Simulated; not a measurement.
# ClF₂H₃Si: a reaction over two bond lengths

A grid of calculations on the system F₂H₂Si + ClH, to see where the energy is lowest and how it rises around there.

Method: RKS PBE0-D4/def2-SVP; program: unnamed code.

### 1 Reference run: ClF₂H₃Si, relaxed

input.yaml

```yaml
crystal:
  periodic: [false, false, false]
  atoms:
    - { symbol: Si, position_ang: [-0.444798, -0.051398, -0.309139] }
    - { symbol: H, position_ang: [0.91108, -0.896004, 0.675565] }
    - { symbol: F, position_ang: [0.194559, -0.957253, -1.493077] }
    - { symbol: F, position_ang: [-1.376327, -0.844205, 0.755761] }
    - { symbol: H, position_ang: [-1.356984, 0.896333, -0.996418] }
    - { symbol: H, position_ang: [1.115705, 0.054906, 0.777562] }
    - { symbol: Cl, position_ang: [0.956865, 1.797621, 0.589647] }
basis:
  gaussian: { orbitals: def2-SVP }
hamiltonian:
  xc: pbe0
  dispersion: d4
output:
  forces: true
relax:
  f_tol: 0.02
  max_steps: 120
  constraints:
    - { distance: [0, 6] }
    - { distance: [1, 5] }
    - { distance: [0, 1] }
    - { distance: [5, 6] }
  escape_saddle: false
```

Started as:

```sh
$ dft run input.yaml --threads 1 --pin off --max-ram 2560MiB --backend cpu --events-out ev --progress --plain --runs-dir out
```

Standard output:

```text
Warning: RAYON_NUM_THREADS=1 ignored (pool sized by the plan → 1); use --threads N
The last accepted step is kept in <dir> (removed where the run ends without a failure and the disk answers)
Engine: dft, x86_64-unknown-linux-gnu
Functional definition: PBE0
  parameter a = 0.25
  parameter kappa = 0.804
  parameter beta = 0.06672455060314922
  exchange = (1 - a)*pbe_x(kappa = kappa, mu = beta*pi^2/3) + a*exact_x
  correlation = pbe_c(beta = beta)
783 factors; integrals over basis functions are off by at most 3.3e-4 eV
mean field evaluation 1: about -25858.5754 eV, gradient 3.9e1 eV
mean field evaluation 2: about -25855.1546 eV, gradient 6.1e1 eV
mean field evaluation 4: about -25860.9953 eV, gradient 9.9e-1 eV
mean field evaluation 8: about -25860.9990 eV, gradient 4.7e-3 eV
mean field -25860.99900193 eV, -950.3741841062 hartree, gradient 2.1e-5 eV, S^2 0.000000; 0 other end points of the search recorded, 0 dependent functions left out
the calculation of the forces begins
reference -25860.99902153 eV, -950.3741848265 hartree; 26, 26 occupied and 53, 53 virtual orbitals, 783 factors
relax step   1: F+E_penalty+E_count = -25861.11250689 eV  Δ(F+E_penalty+E_count) = +0.000e0 eV  max|allowed force component| = 4.582e-1 eV/Å  Δτ_max = 0.0000 Å  (23 SCF iters, accepted)
  distance Si 0 - Cl 6 held at 2.488242 Å   reaction = +1.4493e0 eV/Å
  distance H 1 - H 5 held at 0.978011 Å   reaction = +1.7056e0 eV/Å
  distance Si 0 - H 1 held at 1.876541 Å   reaction = +4.6857e-2 eV/Å
  distance H 5 - Cl 6 held at 1.759999 Å   reaction = -3.9626e-1 eV/Å
these checks for a lower state are left out or cut short: starts, cluster_reference, orbital_swaps, neighbouring_geometries, increment
783 factors; integrals over basis functions are off by at most 3.3e-4 eV
mean field evaluation 16: about -25861.0076 eV, gradient 3.4e-3 eV
mean field -25861.00876964 eV, -950.3745430628 hartree, gradient 4.4e-5 eV, S^2 0.000000; 0 other end points of the search recorded, 0 dependent functions left out
the calculation of the forces begins
reference -25861.00878930 eV, -950.3745437855 hartree; 26, 26 occupied and 53, 53 virtual orbitals, 783 factors
relax step   2: F+E_penalty+E_count = -25861.12217005 eV  Δ(F+E_penalty+E_count) = -9.663e-3 eV  max|allowed force component| = 2.378e-1 eV/Å  Δτ_max = 0.0225 Å  (24 SCF iters, accepted)
  distance Si 0 - Cl 6 held at 2.488242 Å   reaction = +1.5847e0 eV/Å
  distance H 1 - H 5 held at 0.978011 Å   reaction = +1.7199e0 eV/Å
  distance Si 0 - H 1 held at 1.876541 Å   reaction = +1.1374e-1 eV/Å
  distance H 5 - Cl 6 held at 1.759999 Å   reaction = -4.9413e-1 eV/Å
these checks for a lower state are left out or cut short: starts, cluster_reference, orbital_swaps, neighbouring_geometries, increment
783 factors; integrals over basis functions are off by at most 3.3e-4 eV
mean field -25861.01219370 eV, -950.3746688948 hartree, gradient 4.7e-5 eV, S^2 0.000000; 0 other end points of the search recorded, 0 dependent functions left out
the calculation of the forces begins
reference -25861.01221337 eV, -950.3746696176 hartree; 26, 26 occupied and 53, 53 virtual orbitals, 783 factors
relax step   3: F+E_penalty+E_count = -25861.12562689 eV  Δ(F+E_penalty+E_count) = -3.457e-3 eV  max|allowed force component| = 4.596e-2 eV/Å  Δτ_max = 0.0162 Å  (24 SCF iters, accepted)
  distance Si 0 - Cl 6 held at 2.488242 Å   reaction = +1.6912e0 eV/Å
  distance H 1 - H 5 held at 0.978011 Å   reaction = +1.6700e0 eV/Å
  distance Si 0 - H 1 held at 1.876541 Å   reaction = +6.2651e-2 eV/Å
  distance H 5 - Cl 6 held at 1.759999 Å   reaction = -5.1217e-1 eV/Å
these checks for a lower state are left out or cut short: starts, cluster_reference, orbital_swaps, neighbouring_geometries, increment
783 factors; integrals over basis functions are off by at most 3.3e-4 eV
mean field -25861.01242646 eV, -950.3746774486 hartree, gradient 9.4e-6 eV, S^2 0.000000; 0 other end points of the search recorded, 0 dependent functions left out
the calculation of the forces begins
reference -25861.01244615 eV, -950.3746781722 hartree; 26, 26 occupied and 53, 53 virtual orbitals, 783 factors
relax step   4: F+E_penalty+E_count = -25861.12593318 eV  Δ(F+E_penalty+E_count) = -3.063e-4 eV  max|allowed force component| = 7.566e-3 eV/Å  Δτ_max = 0.0049 Å  (22 SCF iters, accepted)
  distance Si 0 - Cl 6 held at 2.488242 Å   reaction = +1.7201e0 eV/Å
  distance H 1 - H 5 held at 0.978011 Å   reaction = +1.6829e0 eV/Å
  distance Si 0 - H 1 held at 1.876541 Å   reaction = +4.5206e-2 eV/Å
  distance H 5 - Cl 6 held at 1.759999 Å   reaction = -5.3185e-1 eV/Å
783 factors; integrals over basis functions are off by at most 3.3e-4 eV
mean field evaluation 32: about -25861.0124 eV, gradient 9.4e-6 eV
mean field -25861.01242646 eV, -950.3746774486 hartree, gradient 9.4e-6 eV, S^2 0.000000; 1 other end points of the search recorded, 0 dependent functions left out
the calculation of the forces begins
reference -25861.01244615 eV, -950.3746781722 hartree; 26, 26 occupied and 53, 53 virtual orbitals, 783 factors
Total energy: -25861.12595287 eV, -950.3788494672 hartree
Atom 0 at    -0.445324    -0.052625    -0.309191 Å, force     1.001996     1.255257     0.640291 eV/Å
Atom 1 at     0.907687    -0.901083     0.676144 Å, force     0.295987     1.664079     0.131484 eV/Å
Atom 2 at     0.192383    -0.949655    -1.477767 Å, force    -0.001161     0.000072     0.003488 eV/Å
Atom 3 at    -1.362599    -0.840886     0.746122 Å, force     0.001686    -0.000700    -0.002166 eV/Å
Atom 4 at    -1.345447     0.891106    -0.986257 Å, force    -0.005292     0.007566    -0.002448 eV/Å
Atom 5 at     1.097883     0.054088     0.765459 Å, force    -0.279672    -2.171650    -0.095807 eV/Å
Atom 6 at     0.955517     1.799054     0.585391 Å, force    -1.013545    -0.754624    -0.674842 eV/Å
Dipole moment:    -0.084346    -0.148911    -0.052954 e Å
```

It took 6.9 s on 1 thread of Intel Xeon 6975P-C (Granite Rapids), shared host; peak memory 0.17 GiB.

Step by step:

```csv
step,energy from step 1 (eV),largest force component (eV/Å)
1,0.0000,0.4582
2,-0.0097,0.2378
3,-0.0131,0.0460
4,-0.0134,0.0076
```

Distances of close pairs at the start and the end, largest changes first:

```csv
bond,before (Å),after (Å),change (Å)
Si1–F3,1.622,1.605,-0.017
Si1–F4,1.622,1.605,-0.017
Si1–H5,1.484,1.469,-0.015
```

### 2 Plan of the scan

- distance H2–H6 (bond that forms): 13 values from 0.666 to 1.866 Å
- distance Si1–H2 (bond that breaks): 13 values from 1.278 to 2.478 Å

Relaxed at each point: all other coordinates. Energies count from a guessed transition structure relaxed with its forming and breaking bonds held. Points are written as (first, second).

Below, 3 of the grid's runs; all are launched alike.

### 3 The run at (1.621 Å, 1.890 Å)

input.yaml

```yaml
crystal:
  periodic: [false, false, false]
  atoms:
    - { symbol: Si, position_ang: [-0.493957, 0.163783, -0.349515] }
    - { symbol: H, position_ang: [1.0605, 0.085739, 0.722713] }
    - { symbol: F, position_ang: [0.334131, -0.758217, -1.369907] }
    - { symbol: F, position_ang: [-1.1986, -0.61965, 0.861554] }
    - { symbol: H, position_ang: [-1.605345, 0.713449, -1.146944] }
    - { symbol: H, position_ang: [1.377975, -1.472223, 1.038317] }
    - { symbol: Cl, position_ang: [0.525401, 1.887118, 0.243682] }
basis:
  gaussian: { orbitals: def2-SVP }
hamiltonian:
  xc: pbe0
  dispersion: d4
output:
  forces: true
relax:
  f_tol: 0.02
  max_steps: 50
  escape_saddle: false
  constraints: [{ distance: [1, 5] }, { distance: [0, 1] }]
scf:
  lower_state_search: "off"
```

Started as:

```sh
$ dft run input.yaml --threads 1 --pin off --max-ram 2560MiB --backend cpu --events-out ev --progress --plain --runs-dir out
```

Standard output:

```text
Warning: RAYON_NUM_THREADS=1 ignored (pool sized by the plan → 1); use --threads N
[... 8 set-up lines as earlier in the session ...]
these checks for a lower state are left out or cut short: stability, starts, cluster_reference, orbital_swaps, neighbouring_geometries, increment
780 factors; integrals over basis functions are off by at most 3.4e-4 eV
mean field evaluation 1: about -25856.9112 eV, gradient 3.8e1 eV
mean field evaluation 2: about -25853.6235 eV, gradient 6.0e1 eV
mean field evaluation 4: about -25859.2034 eV, gradient 1.7e0 eV
mean field evaluation 8: about -25859.2265 eV, gradient 4.3e-2 eV
mean field evaluation 16: about -25859.2265 eV, gradient 1.3e-5 eV
mean field -25859.22654887 eV, -950.3090476578 hartree, gradient 3.9e-6 eV, S^2 0.000000; 0 other end points of the search recorded, 0 dependent functions left out
the calculation of the forces begins
reference -25859.22657077 eV, -950.3090484625 hartree; 26, 26 occupied and 53, 53 virtual orbitals, 780 factors
relax step   1: F+E_penalty+E_count = -25859.34911048 eV  Δ(F+E_penalty+E_count) = +0.000e0 eV  max|allowed force component| = 2.122e-1 eV/Å  Δτ_max = 0.0000 Å  (15 SCF iters, accepted)
  distance H 1 - H 5 held at 1.621000 Å   reaction = +3.5799e0 eV/Å
  distance Si 0 - H 1 held at 1.890000 Å   reaction = -9.9066e-1 eV/Å
these checks for a lower state are left out or cut short: stability, starts, cluster_reference, orbital_swaps, neighbouring_geometries, increment
780 factors; integrals over basis functions are off by at most 3.3e-4 eV
mean field -25859.22719514 eV, -950.3090714078 hartree, gradient 1.9e-6 eV, S^2 0.000000; 0 other end points of the search recorded, 0 dependent functions left out
the calculation of the forces begins
reference -25859.22721705 eV, -950.3090722129 hartree; 26, 26 occupied and 53, 53 virtual orbitals, 780 factors
relax step   2: F+E_penalty+E_count = -25859.34970979 eV  Δ(F+E_penalty+E_count) = -5.993e-4 eV  max|allowed force component| = 7.511e-2 eV/Å  Δτ_max = 0.0257 Å  (19 SCF iters, accepted)
  distance H 1 - H 5 held at 1.621000 Å   reaction = +3.5562e0 eV/Å
  distance Si 0 - H 1 held at 1.890000 Å   reaction = -9.9289e-1 eV/Å
these checks for a lower state are left out or cut short: stability, starts, cluster_reference, orbital_swaps, neighbouring_geometries, increment
780 factors; integrals over basis functions are off by at most 3.4e-4 eV
mean field -25859.22791809 eV, -950.3090979756 hartree, gradient 2.1e-6 eV, S^2 0.000000; 0 other end points of the search recorded, 0 dependent functions left out
the calculation of the forces begins
reference -25859.22794001 eV, -950.3090987811 hartree; 26, 26 occupied and 53, 53 virtual orbitals, 780 factors
relax step   3: F+E_penalty+E_count = -25859.35043443 eV  Δ(F+E_penalty+E_count) = -7.246e-4 eV  max|allowed force component| = 2.130e-2 eV/Å  Δτ_max = 0.0233 Å  (14 SCF iters, accepted)
[... from here on, the SCF cycles and remarks between the steps are left out ...]
relax step   4: F+E_penalty+E_count = -25859.35089740 eV  Δ(F+E_penalty+E_count) = -4.630e-4 eV  max|allowed force component| = 2.933e-2 eV/Å  Δτ_max = 0.0342 Å  (15 SCF iters, accepted)
relax step   5: F+E_penalty+E_count = -25859.35113944 eV  Δ(F+E_penalty+E_count) = -2.420e-4 eV  max|allowed force component| = 2.231e-2 eV/Å  Δτ_max = 0.0170 Å  (19 SCF iters, accepted)
relax step   6: F+E_penalty+E_count = -25859.35145285 eV  Δ(F+E_penalty+E_count) = -3.134e-4 eV  max|allowed force component| = 1.598e-2 eV/Å  Δτ_max = 0.0341 Å  (19 SCF iters, accepted)
relax step   7: F+E_penalty+E_count = -25859.35194188 eV  Δ(F+E_penalty+E_count) = -4.890e-4 eV  max|allowed force component| = 2.628e-2 eV/Å  Δτ_max = 0.0704 Å  (19 SCF iters, accepted)
relax step   8: F+E_penalty+E_count = -25859.35399179 eV  Δ(F+E_penalty+E_count) = -2.050e-3 eV  max|allowed force component| = 3.666e-2 eV/Å  Δτ_max = 0.0799 Å  (19 SCF iters, accepted)
relax step   9: F+E_penalty+E_count = -25859.37998107 eV  Δ(F+E_penalty+E_count) = -2.599e-2 eV  max|allowed force component| = 1.922e-1 eV/Å  Δτ_max = 0.1985 Å  (20 SCF iters, accepted)
relax step  10: F+E_penalty+E_count = -25859.55496346 eV  Δ(F+E_penalty+E_count) = -1.750e-1 eV  max|allowed force component| = 1.138e0 eV/Å  Δτ_max = 0.1979 Å  (19 SCF iters, accepted)
relax step  11: F+E_penalty+E_count = -25860.16037029 eV  Δ(F+E_penalty+E_count) = -6.054e-1 eV  max|allowed force component| = 1.960e0 eV/Å  Δτ_max = 0.1948 Å  (23 SCF iters, accepted)
relax step  12: F+E_penalty+E_count = -25860.53756438 eV  Δ(F+E_penalty+E_count) = -3.772e-1 eV  max|allowed force component| = 9.940e-1 eV/Å  Δτ_max = 0.1592 Å  (19 SCF iters, accepted)
relax step  13: F+E_penalty+E_count = -25860.77608398 eV  Δ(F+E_penalty+E_count) = -2.385e-1 eV  max|allowed force component| = 3.859e0 eV/Å  Δτ_max = 0.1433 Å  (17 SCF iters, accepted)
relax step  14: F+E_penalty+E_count = -25861.23308774 eV  Δ(F+E_penalty+E_count) = -4.570e-1 eV  max|allowed force component| = 4.614e-1 eV/Å  Δτ_max = 0.1944 Å  (17 SCF iters, accepted)
relax step  15: F+E_penalty+E_count = -25861.59056168 eV  Δ(F+E_penalty+E_count) = -3.575e-1 eV  max|allowed force component| = 1.064e0 eV/Å  Δτ_max = 0.1951 Å  (18 SCF iters, accepted)
relax step  16: F+E_penalty+E_count = -25861.74972783 eV  Δ(F+E_penalty+E_count) = -1.592e-1 eV  max|allowed force component| = 1.071e0 eV/Å  Δτ_max = 0.1968 Å  (18 SCF iters, accepted)
relax step  17: F+E_penalty+E_count = -25861.79198579 eV  Δ(F+E_penalty+E_count) = -4.226e-2 eV  max|allowed force component| = 8.158e-1 eV/Å  Δτ_max = 0.0912 Å  (18 SCF iters, accepted)
relax step  18: F+E_penalty+E_count = -25861.82960660 eV  Δ(F+E_penalty+E_count) = -3.762e-2 eV  max|allowed force component| = 4.171e-1 eV/Å  Δτ_max = 0.0886 Å  (18 SCF iters, accepted)
relax step  19: F+E_penalty+E_count = -25861.83791767 eV  Δ(F+E_penalty+E_count) = -8.311e-3 eV  max|allowed force component| = 1.405e-1 eV/Å  Δτ_max = 0.0545 Å  (17 SCF iters, accepted)
relax step  20: F+E_penalty+E_count = -25861.84058752 eV  Δ(F+E_penalty+E_count) = -2.670e-3 eV  max|allowed force component| = 4.135e-2 eV/Å  Δτ_max = 0.0226 Å  (19 SCF iters, accepted)
relax step  21: F+E_penalty+E_count = -25861.84087996 eV  Δ(F+E_penalty+E_count) = -2.924e-4 eV  max|allowed force component| = 3.415e-2 eV/Å  Δτ_max = 0.0209 Å  (18 SCF iters, accepted)
relax step  22: F+E_penalty+E_count = -25861.84301914 eV  Δ(F+E_penalty+E_count) = -2.139e-3 eV  max|allowed force component| = 4.451e-2 eV/Å  Δτ_max = 0.0546 Å  (19 SCF iters, accepted)
relax step  23: F+E_penalty+E_count = -25861.84576670 eV  Δ(F+E_penalty+E_count) = -2.748e-3 eV  max|allowed force component| = 5.542e-2 eV/Å  Δτ_max = 0.0559 Å  (18 SCF iters, accepted)
relax step  24: F+E_penalty+E_count = -25861.85032988 eV  Δ(F+E_penalty+E_count) = -4.563e-3 eV  max|allowed force component| = 6.472e-1 eV/Å  Δτ_max = 0.1951 Å  (19 SCF iters, accepted)
relax step  25: F+E_penalty+E_count = -25861.87819589 eV  Δ(F+E_penalty+E_count) = -2.787e-2 eV  max|allowed force component| = 5.287e-1 eV/Å  Δτ_max = 0.1049 Å  (19 SCF iters, accepted)
relax step  26: F+E_penalty+E_count = -25861.93107148 eV  Δ(F+E_penalty+E_count) = -5.288e-2 eV  max|allowed force component| = 3.855e-1 eV/Å  Δτ_max = 0.1977 Å  (19 SCF iters, accepted)
relax step  27: F+E_penalty+E_count = -25861.94999662 eV  Δ(F+E_penalty+E_count) = -1.893e-2 eV  max|allowed force component| = 5.052e-1 eV/Å  Δτ_max = 0.1949 Å  (18 SCF iters, accepted)
relax step  28: F+E_penalty+E_count = -25861.96716306 eV  Δ(F+E_penalty+E_count) = -1.717e-2 eV  max|allowed force component| = 2.112e-1 eV/Å  Δτ_max = 0.1394 Å  (19 SCF iters, accepted)
relax step  29: F+E_penalty+E_count = -25861.97272898 eV  Δ(F+E_penalty+E_count) = -5.566e-3 eV  max|allowed force component| = 2.242e-1 eV/Å  Δτ_max = 0.0977 Å  (18 SCF iters, accepted)
relax step  30: F+E_penalty+E_count = -25861.97650977 eV  Δ(F+E_penalty+E_count) = -3.781e-3 eV  max|allowed force component| = 1.299e-1 eV/Å  Δτ_max = 0.0484 Å  (18 SCF iters, accepted)
relax step  31: F+E_penalty+E_count = -25861.97735008 eV  Δ(F+E_penalty+E_count) = -8.403e-4 eV  max|allowed force component| = 2.020e-2 eV/Å  Δτ_max = 0.0144 Å  (19 SCF iters, accepted)
  distance H 1 - H 5 held at 1.621000 Å   reaction = +1.6710e-1 eV/Å
  distance Si 0 - H 1 held at 1.890000 Å   reaction = -1.6766e0 eV/Å
these checks for a lower state are left out or cut short: stability, starts, cluster_reference, orbital_swaps, neighbouring_geometries, increment
782 factors; integrals over basis functions are off by at most 9.9e-4 eV
mean field -25861.87688036 eV, -950.4064455435 hartree, gradient 1.6e-6 eV, S^2 0.000000; 0 other end points of the search recorded, 0 dependent functions left out
the calculation of the forces begins
reference -25861.87690094 eV, -950.4064462996 hartree; 26, 26 occupied and 53, 53 virtual orbitals, 782 factors
relax step  32: F+E_penalty+E_count = -25861.97754114 eV  Δ(F+E_penalty+E_count) = -1.911e-4 eV  max|allowed force component| = 1.140e-2 eV/Å  Δτ_max = 0.0165 Å  (19 SCF iters, accepted)
  distance H 1 - H 5 held at 1.621000 Å   reaction = +1.6106e-1 eV/Å
  distance Si 0 - H 1 held at 1.890000 Å   reaction = -1.6654e0 eV/Å
Total energy: -25861.97756171 eV, -950.4101455150 hartree
Atom 0 at    -0.230077    -0.478975    -0.384387 Å, force    -0.797409    -1.131762    -0.927833 eV/Å
Atom 1 at     0.686500     0.805673     0.655644 Å, force     0.855886     0.992843     0.853601 eV/Å
Atom 2 at    -0.486066    -1.755210    -1.333308 Å, force     0.000550     0.003292     0.003956 eV/Å
Atom 3 at    -1.195110    -0.647931     0.888425 Å, force    -0.005045    -0.000594     0.006086 eV/Å
Atom 4 at    -0.556886     0.732974    -1.155573 Å, force     0.000859    -0.002090     0.004629 eV/Å
Atom 5 at     1.187755    -0.613383     0.053427 Å, force    -0.054749     0.140510     0.059528 eV/Å
Atom 6 at     0.593989     1.956851     1.275673 Å, force    -0.000092    -0.002198     0.000031 eV/Å
Dipole moment:     0.224482     0.040981    -0.175196 e Å
Checks for a lower state left out: stability, starts, cluster_reference, orbital_swaps, neighbouring_geometries, increment
```

Wall time 38 s (1 thread of Intel Xeon 6975P-C (Granite Rapids), shared host); peak memory 0.16 GiB.

Along the way:

```csv
step,energy from step 1 (eV),largest force component (eV/Å)
1,0.0000,0.2122
2,-0.0006,0.0751
3,-0.0013,0.0213
4,-0.0018,0.0293
5,-0.0020,0.0223
6,-0.0023,0.0160
7,-0.0028,0.0263
8,-0.0049,0.0367
9,-0.0309,0.1922
10,-0.2059,1.1384
11,-0.8113,1.9605
12,-1.1885,0.9940
13,-1.4270,3.8593
14,-1.8840,0.4614
15,-2.2415,1.0642
16,-2.4006,1.0710
17,-2.4429,0.8158
18,-2.4805,0.4171
19,-2.4888,0.1405
20,-2.4915,0.0413
21,-2.4918,0.0342
22,-2.4939,0.0445
23,-2.4967,0.0554
24,-2.5012,0.6472
25,-2.5291,0.5287
26,-2.5820,0.3855
27,-2.6009,0.5052
28,-2.6181,0.2112
29,-2.6236,0.2242
30,-2.6274,0.1299
31,-2.6282,0.0202
32,-2.6284,0.0114
```

Close pairs (by a distance rule), those that changed most:

```csv
bond,before (Å),after (Å),change (Å)
Si1–H6,2.847,1.490,-1.357
Si1–Cl7,2.088,3.061,+0.972
H2–Cl7,1.939,1.311,-0.628
Si1–F3,1.605,1.611,+0.006
Si1–H5,1.474,1.473,-0.001
Si1–F4,1.605,1.606,+0.001
```

That is −0.85 eV from the zero.

(Continued in part 2 of 2.)
